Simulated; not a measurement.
**CH9ClO2Si3: molecular dynamics**

The plan is to follow the molecule's vibrations and see whether its bonds hold. The start is relaxed first. Runs: 250 steps of 0.5 fs at constant energy, with velocities drawn for 700 K; 250 steps of 0.5 fs under a Langevin thermostat, set from 500 K to 10 K by a schedule. SMILES of the start: C[Si](Cl)(O[SiH3])O[SiH3].

Program: an electronic-structure code. Level of theory: RKS PBE0/STO-3G. These are calculated values, not measurements.

## 1. Starting point

Bond lengths (14 of 15 bonds, heavy atoms first): Si1–Cl2 2.130 Å, Si1–C3 1.870 Å, Si1–O7 1.679 Å, O7–Si8 1.680 Å, Si1–O12 1.679 Å, O12–Si13 1.680 Å, C3–H4 1.110 Å, C3–H5 1.110 Å, C3–H6 1.110 Å, Si8–H9 1.460 Å, Si8–H10 1.460 Å, Si8–H11 1.460 Å, Si13–H14 1.460 Å, Si13–H15 1.460 Å. Angles (14 of 26 angles, heavy atoms first): Cl2–Si1–C3 109.4°, Cl2–Si1–O7 109.5°, Cl2–Si1–O12 109.5°, C3–Si1–O7 109.5°, C3–Si1–O12 109.5°, O7–Si1–O12 109.5°, Si1–O7–Si8 125.0°, Si1–O12–Si13 125.0°, Si1–C3–H4 109.5°, Si1–C3–H5 109.5°, Si1–C3–H6 109.5°, O7–Si8–H9 109.5°, O7–Si8–H10 109.5°, O7–Si8–H11 109.5°.

Structure file:

```xyz
16

Si    0.0000    0.0000    0.0000
Cl    0.0000    0.0000    2.1300
C     1.7634    0.0000   -0.6227
H     2.1111   -1.0463   -0.7509
H     1.8119    0.5276   -1.5981
H     2.4154    0.5187    0.1108
O    -0.7913    1.3709   -0.5594
Si   -2.4002    1.4263   -1.0396
H    -3.2124    0.6421   -0.1138
H    -2.8620    2.8114   -1.0378
H    -2.5267    0.8736   -2.3850
O    -0.7913   -1.3709   -0.5594
Si   -1.6730   -2.4329    0.3983
H    -1.2634   -2.2870    1.7920
H    -3.0964   -2.1323    0.2761
H    -1.4264   -3.8036   -0.0398
```

## 2. Preparing the start

input.yaml reads:

```yaml
crystal:
  periodic: [false, false, false]
  atoms:
    - { symbol: Si, position_ang: [0.0, 0.0, 0.0] }
    - { symbol: Cl, position_ang: [0.0, 0.0, 2.13] }
    - { symbol: C, position_ang: [1.7634, 0.0, -0.6227] }
    - { symbol: H, position_ang: [2.1111, -1.0463, -0.7509] }
    - { symbol: H, position_ang: [1.8119, 0.5276, -1.5981] }
    - { symbol: H, position_ang: [2.4154, 0.5187, 0.1108] }
    - { symbol: O, position_ang: [-0.7913, 1.3709, -0.5594] }
    - { symbol: Si, position_ang: [-2.4002, 1.4263, -1.0396] }
    - { symbol: H, position_ang: [-3.2124, 0.6421, -0.1138] }
    - { symbol: H, position_ang: [-2.862, 2.8114, -1.0378] }
    - { symbol: H, position_ang: [-2.5267, 0.8736, -2.385] }
    - { symbol: O, position_ang: [-0.7913, -1.3709, -0.5594] }
    - { symbol: Si, position_ang: [-1.673, -2.4329, 0.3983] }
    - { symbol: H, position_ang: [-1.2634, -2.287, 1.792] }
    - { symbol: H, position_ang: [-3.0964, -2.1323, 0.2761] }
    - { symbol: H, position_ang: [-1.4264, -3.8036, -0.0398] }
basis:
  gaussian: { orbitals: STO-3G }
hamiltonian:
  xc: pbe0
relax:
  f_tol: 0.02
  max_steps: 40
output:
  orbitals: {}
```

The run is started by

```sh
$ dft run input.yaml --threads 1 --pin off --max-ram 2048MiB --backend cpu --events-out ev --progress --plain --runs-dir out
```

What it wrote, shortened:

```text
Warning: RAYON_NUM_THREADS=1 ignored (pool sized by the plan → 1); use --threads N
[...]
Functional definition: PBE0
[...]
811 factors; integrals over basis functions are off by at most 8.3e-6 eV
[...]
mean field -40939.21634318 eV, -1504.4884510145 hartree, gradient 5.9e-5 eV, S^2 0.000000; 0 other end points of the search recorded, 0 dependent functions left out
[...]
reference -40939.21636565 eV, -1504.4884518402 hartree; 45, 45 occupied and 15, 15 virtual orbitals, 811 factors
relax step   1: F+E_penalty+E_count = -40939.21634318 eV  Δ(F+E_penalty+E_count) = +0.000e0 eV  max|allowed force component| = 1.039e0 eV/Å  Δτ_max = 0.0000 Å  (21 SCF iters, accepted)
[...]
relax step   5: F+E_penalty+E_count = -40939.38373225 eV  Δ(F+E_penalty+E_count) = -1.323e-2 eV  max|allowed force component| = 4.324e-1 eV/Å  Δτ_max = 0.1951 Å  (25 SCF iters, accepted)
[...]
relax step   9: F+E_penalty+E_count = -40939.43683220 eV  Δ(F+E_penalty+E_count) = -8.626e-3 eV  max|allowed force component| = 3.002e-1 eV/Å  Δτ_max = 0.1334 Å  (25 SCF iters, accepted)
[...]
relax step  13: F+E_penalty+E_count = -40939.46642298 eV  Δ(F+E_penalty+E_count) = -5.141e-3 eV  max|allowed force component| = 1.627e-1 eV/Å  Δτ_max = 0.0732 Å  (26 SCF iters, accepted)
[...]
relax step  17: F+E_penalty+E_count = -40939.49420869 eV  Δ(F+E_penalty+E_count) = -6.715e-3 eV  max|allowed force component| = 2.051e-1 eV/Å  Δτ_max = 0.1233 Å  (25 SCF iters, accepted)
relax step  18: F+E_penalty+E_count = -40939.49719402 eV  Δ(F+E_penalty+E_count) = -2.985e-3 eV  max|allowed force component| = 1.085e-1 eV/Å  Δτ_max = 0.0652 Å  (25 SCF iters, accepted)
```

## 3. The output, continued: start relaxed

Output, continued, shortened:

```text
relax step  19: F+E_penalty+E_count = -40939.49841481 eV  Δ(F+E_penalty+E_count) = -1.221e-3 eV  max|allowed force component| = 1.877e-1 eV/Å  Δτ_max = 0.1111 Å  (25 SCF iters, accepted)
[...]
relax step  22: F+E_penalty+E_count = -40939.50072660 eV  Δ(F+E_penalty+E_count) = -6.399e-4 eV  max|allowed force component| = 6.796e-2 eV/Å  Δτ_max = 0.0978 Å  (25 SCF iters, accepted)
[...]
relax step  25: F+E_penalty+E_count = -40939.50169414 eV  Δ(F+E_penalty+E_count) = -2.302e-4 eV  max|allowed force component| = 2.751e-2 eV/Å  Δτ_max = 0.0637 Å  (25 SCF iters, accepted)
[...]
relax step  28: F+E_penalty+E_count = -40939.50201714 eV  Δ(F+E_penalty+E_count) = -1.009e-4 eV  max|allowed force component| = 9.889e-3 eV/Å  Δτ_max = 0.0259 Å  (27 SCF iters, accepted)
[...]
Atom 6 at    -0.758914     1.433121    -0.907976 Å, force    -0.002897    -0.002331     0.004708 eV/Å
Atom 7 at    -2.410059     1.698272    -1.232992 Å, force     0.002469    -0.000627    -0.001578 eV/Å
Atom 8 at    -3.240293     1.490393    -0.065449 Å, force     0.000027     0.000636    -0.000596 eV/Å
Atom 9 at    -2.509528     3.072790    -1.663437 Å, force     0.000234    -0.000191     0.000803 eV/Å
Atom 10 at    -2.870784     0.834375    -2.299292 Å, force     0.000476     0.000029    -0.000037 eV/Å
Atom 11 at    -1.326991    -1.127517    -0.455940 Å, force    -0.006595    -0.004858    -0.003987 eV/Å
Atom 12 at    -1.276222    -2.658050     0.276096 Å, force     0.002504    -0.011175     0.008312 eV/Å
Atom 13 at     0.077744    -3.171875     0.328001 Å, force    -0.012225     0.005696    -0.000894 eV/Å
Atom 14 at    -1.814581    -2.618365     1.619165 Å, force     0.005369     0.000554    -0.010427 eV/Å
Atom 15 at    -2.088519    -3.519382    -0.550694 Å, force     0.004878     0.004939     0.004665 eV/Å
Dipole moment:     0.051332    -0.327612    -0.510262 e Å
```

It took 69 s on 1 thread of AMD EPYC 9R45 (Zen 5), shared host; peak memory 0.2 GiB.

Relaxation path, one in 2:

```tsv
step	energy from step 1 (eV)	largest force component (eV/Å)
1	0.0000	1.0387
3	-0.1422	0.2344
5	-0.1674	0.4324
7	-0.2006	0.0679
9	-0.2205	0.3002
11	-0.2392	0.1849
13	-0.2501	0.1627
15	-0.2640	0.2860
17	-0.2779	0.2051
19	-0.2821	0.1877
21	-0.2837	0.0203
23	-0.2848	0.0438
25	-0.2854	0.0275
27	-0.2856	0.0242
29	-0.2857	0.0036
30	-0.2857	0.0122
```

Step 1 is the start.

After: Bond lengths (14 of 15 bonds, heavy atoms first): Si1–Cl2 2.134 Å, Si1–C3 1.864 Å, Si1–O7 1.658 Å, O7–Si8 1.704 Å, Si1–O12 1.661 Å, O12–Si13 1.697 Å, C3–H4 1.094 Å, C3–H5 1.095 Å, C3–H6 1.094 Å, Si8–H9 1.448 Å, Si8–H10 1.444 Å, Si8–H11 1.448 Å, Si13–H14 1.449 Å, Si13–H15 1.447 Å. Angles (14 of 26 angles, heavy atoms first): Cl2–Si1–C3 106.6°, Cl2–Si1–O7 109.7°, Cl2–Si1–O12 108.3°, C3–Si1–O7 109.3°, C3–Si1–O12 116.3°, O7–Si1–O12 106.6°, Si1–O7–Si8 119.3°, Si1–O12–Si13 122.6°, Si1–C3–H4 111.5°, Si1–C3–H5 110.8°, Si1–C3–H6 110.1°, O7–Si8–H9 112.3°, O7–Si8–H10 105.8°, O7–Si8–H11 110.9°.

## 4. Run 1

250 steps of 0.5 fs at constant energy, with velocities drawn for 700 K, from the relaxed start. H is given a mass of 2.014 u.

input.yaml reads:

```yaml
crystal:
  periodic: [false, false, false]
  atoms:
    - { symbol: Si, position_ang: [-0.311279, 0.110539, -0.013595] }
    - { symbol: Cl, position_ang: [-0.609912, 0.512253, 2.061269] }
    - { symbol: C, position_ang: [1.513487, -0.196526, -0.238052] }
    - { symbol: H, position_ang: [1.872158, -0.985448, 0.429119] }
    - { symbol: H, position_ang: [1.734317, -0.490763, -1.268893] }
    - { symbol: H, position_ang: [2.078077, 0.713783, -0.016631] }
    - { symbol: O, position_ang: [-0.758914, 1.433121, -0.907976] }
    - { symbol: Si, position_ang: [-2.410059, 1.698272, -1.232992] }
    - { symbol: H, position_ang: [-3.240293, 1.490393, -0.065449] }
    - { symbol: H, position_ang: [-2.509528, 3.07279, -1.663437] }
    - { symbol: H, position_ang: [-2.870784, 0.834375, -2.299292] }
    - { symbol: O, position_ang: [-1.326991, -1.127517, -0.45594] }
    - { symbol: Si, position_ang: [-1.276222, -2.65805, 0.276096] }
    - { symbol: H, position_ang: [0.077744, -3.171875, 0.328001] }
    - { symbol: H, position_ang: [-1.814581, -2.618365, 1.619165] }
    - { symbol: H, position_ang: [-2.088519, -3.519382, -0.550694] }
basis:
  gaussian: { orbitals: STO-3G }
hamiltonian:
  xc: pbe0
md:
  timestep: 0.5
  n_steps: 250
  ensemble: nve
  temperature: 700.0
  initial_velocities: maxwell_boltzmann
  seed: 575988
  masses: [{ species: H, mass: 2.014 }]
```

The run is started by

```sh
$ dft run input.yaml --threads 1 --pin off --max-ram 2048MiB --backend cpu --events-out ev --progress --plain --runs-dir out
```

What it wrote, shortened:

```text
Warning: RAYON_NUM_THREADS=1 ignored (pool sized by the plan → 1); use --threads N
[...]
Functional definition: PBE0
[...]
814 factors; integrals over basis functions are off by at most 1.1e-5 eV
[...]
mean field -40939.50214750 eV, -1504.4989541295 hartree, gradient 4.6e-5 eV, S^2 0.000000; 0 other end points of the search recorded, 0 dependent functions left out
[...]
reference -40939.50217038 eV, -1504.4989549700 hartree; 45, 45 occupied and 15, 15 virtual orbitals, 814 factors
md step     0: t =     0.00 fs  T =   700.0 K  F+E_penalty+E_count = -40939.50214750 eV  E_kin = 1.266748 eV  conserved = -40938.23539951 eV  (22 SCF iters)
[...]
md step    18: t =     9.00 fs  T =   369.1 K  F+E_penalty+E_count = -40938.90106472 eV  E_kin = 0.667903 eV  conserved = -40938.23316158 eV  (28 SCF iters)
[...]
md step    36: t =    18.00 fs  T =   457.3 K  F+E_penalty+E_count = -40939.06185616 eV  E_kin = 0.827561 eV  conserved = -40938.23429491 eV  (23 SCF iters)
[...]
md step    54: t =    27.00 fs  T =   508.1 K  F+E_penalty+E_count = -40939.15346715 eV  E_kin = 0.919428 eV  conserved = -40938.23403951 eV  (28 SCF iters)
[...]
md step    72: t =    36.00 fs  T =   352.5 K  F+E_penalty+E_count = -40938.87102864 eV  E_kin = 0.637958 eV  conserved = -40938.23307027 eV  (29 SCF iters)
md step    73: t =    36.50 fs  T =   339.8 K  F+E_penalty+E_count = -40938.84758765 eV  E_kin = 0.614836 eV  conserved = -40938.23275156 eV  (24 SCF iters)
```

## 5. The output, continued: dynamics from the start

Output, continued, shortened:

```text
md step    74: t =    37.00 fs  T =   327.7 K  F+E_penalty+E_count = -40938.82549171 eV  E_kin = 0.593077 eV  conserved = -40938.23241490 eV  (29 SCF iters)
[...]
md step    99: t =    49.50 fs  T =   326.5 K  F+E_penalty+E_count = -40938.82370950 eV  E_kin = 0.590779 eV  conserved = -40938.23293013 eV  (29 SCF iters)
[...]
md step   124: t =    62.00 fs  T =   409.3 K  F+E_penalty+E_count = -40938.97378349 eV  E_kin = 0.740697 eV  conserved = -40938.23308614 eV  (27 SCF iters)
[...]
md step   149: t =    74.50 fs  T =   273.3 K  F+E_penalty+E_count = -40938.72729257 eV  E_kin = 0.494607 eV  conserved = -40938.23268526 eV  (26 SCF iters)
[...]
md step   173: t =    86.50 fs  T =   420.9 K  F+E_penalty+E_count = -40938.99545477 eV  E_kin = 0.761665 eV  conserved = -40938.23378952 eV  (29 SCF iters)
md step   174: t =    87.00 fs  T =   401.9 K  F+E_penalty+E_count = -40938.96110526 eV  E_kin = 0.727369 eV  conserved = -40938.23373587 eV  (29 SCF iters)
```

## 6. The output, continued: dynamics from the start

Output, continued, shortened:

```text
md step   175: t =    87.50 fs  T =   375.9 K  F+E_penalty+E_count = -40938.91370733 eV  E_kin = 0.680195 eV  conserved = -40938.23351189 eV  (29 SCF iters)
[...]
md step   194: t =    97.00 fs  T =   339.9 K  F+E_penalty+E_count = -40938.84720395 eV  E_kin = 0.615060 eV  conserved = -40938.23214352 eV  (29 SCF iters)
[...]
md step   213: t =   106.50 fs  T =   366.0 K  F+E_penalty+E_count = -40938.89460271 eV  E_kin = 0.662345 eV  conserved = -40938.23225819 eV  (28 SCF iters)
[...]
md step   232: t =   116.00 fs  T =   267.7 K  F+E_penalty+E_count = -40938.71616237 eV  E_kin = 0.484426 eV  conserved = -40938.23173671 eV  (20 SCF iters)
[...]
md step   249: t =   124.50 fs  T =   359.2 K  F+E_penalty+E_count = -40938.88206541 eV  E_kin = 0.649942 eV  conserved = -40938.23212384 eV  (27 SCF iters)
[...]
Atom 6 at    -0.872691     1.175573    -1.100538 Å, force    -0.227677     0.537431     0.093399 eV/Å
Atom 7 at    -2.319828     2.090843    -0.944622 Å, force     0.551630    -2.507189    -3.973969 eV/Å
Atom 8 at    -2.238157     3.114546    -0.054960 Å, force     0.243043     2.005603     1.820199 eV/Å
Atom 9 at    -2.386076     2.632401    -2.382983 Å, force    -0.367032    -0.540513     1.978885 eV/Å
Atom 10 at    -3.428135     1.197804    -0.604131 Å, force     0.130296     0.403473    -0.167659 eV/Å
Atom 11 at    -1.174594    -1.383974    -0.556077 Å, force    -0.313897    -0.189323    -0.015618 eV/Å
Atom 12 at    -1.086247    -2.824010     0.310348 Å, force    -0.221255    -0.954687    -0.134577 eV/Å
Atom 13 at     0.286832    -3.325334     0.223017 Å, force    -0.401313    -0.022992     0.125483 eV/Å
Atom 14 at    -1.475483    -2.678712     1.712911 Å, force     0.123058    -0.000334    -0.375388 eV/Å
Atom 15 at    -2.026345    -3.717545    -0.392463 Å, force     0.557473     0.326055     0.458962 eV/Å
Dipole moment:     0.117939    -0.315323    -0.402397 e Å
```

Wall time 10 min (1 thread of AMD EPYC 9R45 (Zen 5), shared host); peak memory 0.19 GiB.

## 7. Frames and traces

One step in 13; energies are changes from step 0:

```tsv
time (fs)	T (K)	potential energy change (meV/atom)	total energy change (meV/atom)
0.0	700	0.0	0.00
6.5	374	37.0	0.14
13.0	294	46.2	0.21
19.5	364	38.1	0.17
26.0	543	17.9	0.06
32.5	325	42.5	0.16
39.0	334	41.6	0.21
45.5	308	44.5	0.18
52.0	434	30.1	0.08
58.5	426	31.1	0.13
65.0	360	38.7	0.22
71.5	265	49.4	0.23
78.0	386	35.7	0.13
84.5	428	30.9	0.13
91.0	266	49.3	0.24
97.5	316	43.7	0.23
104.0	402	33.8	0.14
110.5	475	25.6	0.11
117.0	280	47.7	0.22
123.5	354	39.4	0.22
125.0	373	37.2	0.18
```

time (fs), T (K) and a bar:
```
      0.0        700 ##############################
      5.5        356 #####
     11.0        317 ##
     16.5        455 ############
     21.5        283 
     27.0        508 ################
     32.5        325 ###
     38.0        317 ##
     43.5        453 ############
     49.0        288 
     54.5        341 ####
     60.0        447 ############
     65.0        360 #####
     70.5        362 ######
     76.0        365 ######
     81.5        352 #####
     87.0        402 #########
     92.5        370 ######
     98.0        302 #
    103.5        413 #########
    108.5        420 ##########
    114.0        349 #####
    119.5        407 #########
    125.0        373 ######
```

Maxima of the velocity power spectrum (cm⁻¹, relative height; resolution about 530 cm⁻¹): 670 (59), 1130 (38), 1930 (63), 2670 (8).

## 8. Snapshots as a file

Positions (Å) and forces (eV/Å):

```xyz
16
time_fs=21.0 T=284 dE=0.7564
Si   -0.327    0.069   -0.075    1.667   -1.681    1.593
Cl   -0.683    0.535    1.966   -0.007   -0.080    0.511
C     1.523   -0.239   -0.208   -0.889    1.226   -0.013
H     1.835   -0.948    0.528    0.240   -0.975    0.737
H     1.779   -0.649   -1.211    0.347    1.011    0.637
H     1.965    0.738    0.144    0.120   -1.093   -1.380
O    -0.736    1.365   -0.881   -1.007    2.253   -1.511
Si   -2.385    1.705   -1.104    1.548    1.578   -4.832
H    -3.127    1.785    0.021   -1.527    0.088    2.650
H    -2.329    3.075   -1.812   -0.309   -1.874    1.036
H    -2.973    0.714   -2.040    0.268    0.615    0.639
O    -1.358   -1.136   -0.504   -0.331   -0.001   -0.223
Si   -1.218   -2.607    0.288   -0.204   -1.876    0.032
H     0.199   -3.043    0.294   -0.819    0.151    0.040
H    -1.713   -2.559    1.679    0.214    0.004   -0.688
H    -2.044   -3.548   -0.530    0.689    0.654    0.772
16
time_fs=41.5 T=449 dE=0.4552
Si   -0.300    0.032   -0.064   -0.400    1.428   -1.338
Cl   -0.753    0.549    1.929   -0.005   -0.069    0.640
C     1.582   -0.278   -0.145   -1.194   -1.884    0.770
H     1.934   -1.046    0.602   -0.598    0.854   -0.782
H     1.791   -0.674   -1.138    0.409    0.100   -0.261
H     2.132    0.623    0.042    0.383    0.871   -0.067
O    -0.688    1.455   -0.984   -0.251   -1.419    0.413
Si   -2.403    1.772   -1.067    0.405    0.653   -0.925
H    -2.865    1.986    0.275   -0.319    0.069    0.202
H    -2.586    3.027   -1.872    0.302   -1.166    0.722
H    -3.186    0.697   -1.691    0.355    0.368    0.199
O    -1.413   -1.171   -0.572    1.148   -0.086    0.612
Si   -1.179   -2.656    0.298   -0.138   -0.510    0.323
H     0.254   -3.043    0.331   -0.849    0.184   -0.097
H    -1.638   -2.468    1.689    0.233   -0.197   -0.694
H    -1.979   -3.728   -0.344    0.519    0.805    0.282
16
time_fs=62.5 T=391 dE=0.5610
Si   -0.310    0.085   -0.146   -0.711   -0.305    1.254
Cl   -0.820    0.553    1.945    0.418   -0.145   -0.839
C     1.467   -0.335   -0.157    1.995    1.190   -0.277
H     1.673   -1.034    0.656    0.290    0.097   -0.003
H     1.938   -0.692   -1.071   -0.866   -0.945   -0.469
H     2.096    0.568   -0.054   -0.508   -0.074    0.996
O    -0.732    1.378   -1.076    0.499    0.127   -0.167
Si   -2.358    1.831   -1.010   -1.107   -0.516    3.289
H    -2.774    2.299    0.417    0.638   -0.759   -2.152
H    -2.553    2.883   -1.877   -0.118    1.501   -1.362
H    -3.174    0.709   -1.411   -0.167    0.016    0.001
O    -1.254   -1.212   -0.532   -0.546   -0.292   -0.211
Si   -1.150   -2.683    0.311    0.585    0.365    0.237
H     0.229   -3.123    0.291   -0.003   -0.120    0.064
H    -1.573   -2.562    1.690   -0.051    0.032   -0.055
H    -1.949   -3.657   -0.359   -0.346   -0.170   -0.307
16
time_fs=83.5 T=405 dE=0.5361
Si   -0.345    0.100   -0.097    0.715   -0.840   -0.115
Cl   -0.850    0.546    1.895   -0.162    0.282    0.610
C     1.467   -0.296   -0.119    0.871    1.176   -1.836
H     1.683   -1.018    0.640    0.460   -0.589    0.737
H     1.685   -0.750   -1.108   -0.124   -0.068    0.552
H     2.186    0.556   -0.064   -0.868   -0.531    0.414
O    -0.732    1.292   -1.178   -1.532    0.830    0.466
Si   -2.373    1.913   -0.967    1.272   -0.107    2.278
H    -2.615    2.581    0.407    0.450   -0.890   -1.940
H    -2.442    2.841   -2.005   -0.372    0.996   -0.970
H    -3.324    0.851   -1.130   -0.257   -0.193   -0.084
O    -1.165   -1.275   -0.528   -0.096    0.621   -0.104
Si   -1.101   -2.721    0.321   -0.401    0.551   -0.504
H     0.173   -3.332    0.325    0.901   -0.330   -0.024
H    -1.570   -2.618    1.651   -0.241    0.121    0.891
H    -2.011   -3.467   -0.448   -0.615   -1.029   -0.371
16
time_fs=104.0 T=402 dE=0.5408
Si   -0.311    0.060   -0.076   -0.586   -0.417   -0.912
Cl   -0.889    0.567    1.897    0.070    0.103    0.345
C     1.555   -0.253   -0.159   -1.935   -1.810    2.194
H     1.873   -0.943    0.682   -0.582    0.805   -1.079
H     1.699   -0.787   -1.090    0.920    0.466   -0.589
H     2.029    0.677    0.034    1.285    1.105   -0.714
O    -0.853    1.256   -1.140    1.499   -1.034    0.116
Si   -2.341    1.993   -0.979   -1.524    0.764   -1.265
H    -2.273    2.804    0.175   -0.205    0.595    0.841
H    -2.670    2.902   -2.135    0.737   -1.013    0.900
H    -3.465    1.071   -0.875    0.282    0.009    0.083
O    -1.151   -1.307   -0.548   -0.139   -0.402    0.091
Si   -1.106   -2.796    0.303   -0.186    0.862   -0.488
H     0.199   -3.354    0.317    0.784   -0.249   -0.072
H    -1.489   -2.565    1.647   -0.274    0.017    0.807
H    -1.990   -3.768   -0.287   -0.144    0.200   -0.259
16
time_fs=125.0 T=373 dE=0.5949
Si   -0.342   -0.043   -0.130    0.459    1.730    0.999
Cl   -0.920    0.593    1.926    0.415   -0.582   -1.062
C     1.560   -0.149   -0.188    0.042    0.882   -0.103
H     1.893   -0.734    0.653    0.184   -0.591    0.700
H     1.961   -0.664   -1.088   -0.382    0.680    0.338
H     2.049    0.860   -0.026   -0.793   -1.177   -0.681
O    -0.873    1.176   -1.101   -0.228    0.537    0.093
Si   -2.320    2.091   -0.945    0.552   -2.507   -3.974
H    -2.238    3.115   -0.055    0.243    2.006    1.820
H    -2.386    2.632   -2.383   -0.367   -0.540    1.979
H    -3.428    1.198   -0.604    0.130    0.404   -0.168
O    -1.175   -1.384   -0.556   -0.314   -0.189   -0.016
Si   -1.086   -2.824    0.310   -0.221   -0.955   -0.135
H     0.287   -3.325    0.223   -0.401   -0.023    0.126
H    -1.476   -2.679    1.713    0.123    0.000   -0.375
H    -2.026   -3.717   -0.393    0.557    0.326    0.459
```

On run 1: The temperature starts at 700 K and averages 371 K in the second half, where it ranges from 205 to 490 K; a mean near half the start is what vibrations about a minimum give, since they share energy equally between motion and strain. The total energy strays from its start by at most 0.28 meV/atom, 0.6 % of the mean kinetic energy, so a step of 0.5 fs is short enough over this time. The bonds all hold.

[end of part 1 of 2]
